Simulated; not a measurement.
## C₃H₆AlN, SMILES C=C=[C](N)[AlH2]: energies of removing a hydrogen, step by step

Program: an electronic-structure code, Python API.

The cells in order, each with its output:

In [1]:
```python
import dft as az
```

In [2]:
```python
def single_point(molecule, charge=0, unpaired=0):
    calc = (
        molecule.calculation()
        .basis(gaussian="cc-pVDZ")
        .functional("b3lyp", dispersion="d3bj")
        .accuracy("high")
    )
    if charge:
        calc = calc.charge(charge)
    if unpaired:
        calc = calc.spin("collinear", total=unpaired)
    report = calc.run(threads=1).report
    if report["published_state_doubts"]:
        print("  doubts:", report["published_state_doubts"])
    return report["free_energy_ev"]

def without(molecule, index):
    rest = az.Crystal.molecule()
    for i, site in enumerate(molecule.cartesian_sites):
        if i != index:
            rest = rest.atom(site.symbol, site.position_ang)
    return rest
```

In [3]:
```python
geometry_ang = [
    ("C", (-0.8837, 2.0142, 0.0818)),
    ("C", (-0.4843, 0.8344, 0.0792)),
    ("C", (-0.0614, -0.385, 0.0765)),
    ("N", (-0.696, -1.4145, 0.727)),
    ("Al", (1.6913, -0.7866, -0.8069)),
    ("H", (-1.8739, 2.3072, 0.5472)),
    ("H", (-0.3383, 2.8428, -0.413)),
    ("H", (-1.6436, -1.207, 1.1926)),
    ("H", (-0.4047, -2.3877, 0.7812)),
    ("H", (2.5085, 0.395, -1.4774)),
    ("H", (2.2513, -2.2698, -0.7677)),
]
molecule = az.Crystal.molecule()
for symbol, xyz in geometry_ang:
    molecule = molecule.atom(symbol, xyz)
```

In [4]:
```python
whole = single_point(molecule, 0)
hydrogen = single_point(az.Crystal.molecule().atom("H", (0, 0, 0)), 0, 1)
print(f"E(molecule) = {whole:.5f} eV, E(H) = {hydrogen:.5f} eV")
for index in [6, 8, 10]:
    radical = single_point(without(molecule, index), 0, 1)
    print(f"H{index}: homolysis {96.485332 * (radical + hydrogen - whole):.1f} kJ/mol")
    anion = single_point(without(molecule, index), -1)
    print(f"H{index}: loss of a proton {96.485332 * (anion - whole):.1f} kJ/mol")
```
```text
E(molecule) = -11291.80859 eV, E(H) = -13.63992 eV
H6: homolysis 195.6 kJ/mol
H6: loss of a proton 1476.4 kJ/mol
H8: homolysis 257.3 kJ/mol
H8: loss of a proton 1561.6 kJ/mol
H10: homolysis 250.5 kJ/mol
H10: loss of a proton 1530.3 kJ/mol
```

Reading the output:
- The settings weren't tested for convergence.
- The geometry is a force-field or estimated start, not a minimum of this method, and the basis set is short of its limit. All parts are taken at fixed geometry, without zero-point energy.
- The expectation value of S² is noticeably off S(S+1) in at least one run, so that state is spin-contaminated.
- b3lyp holds the VWN-RPA fit, as in Gaussian; the form of ORCA and Turbomole is b3lyp5.
- Anions want diffuse functions, which this basis lacks.
- Finished in 2.1 min on 1 thread of Intel(R) Xeon(R) 6975P-C (Granite Rapids) (shared host), peak memory 0.58 GiB.

(Lines on the test bed's own set-up are left out of the output.)
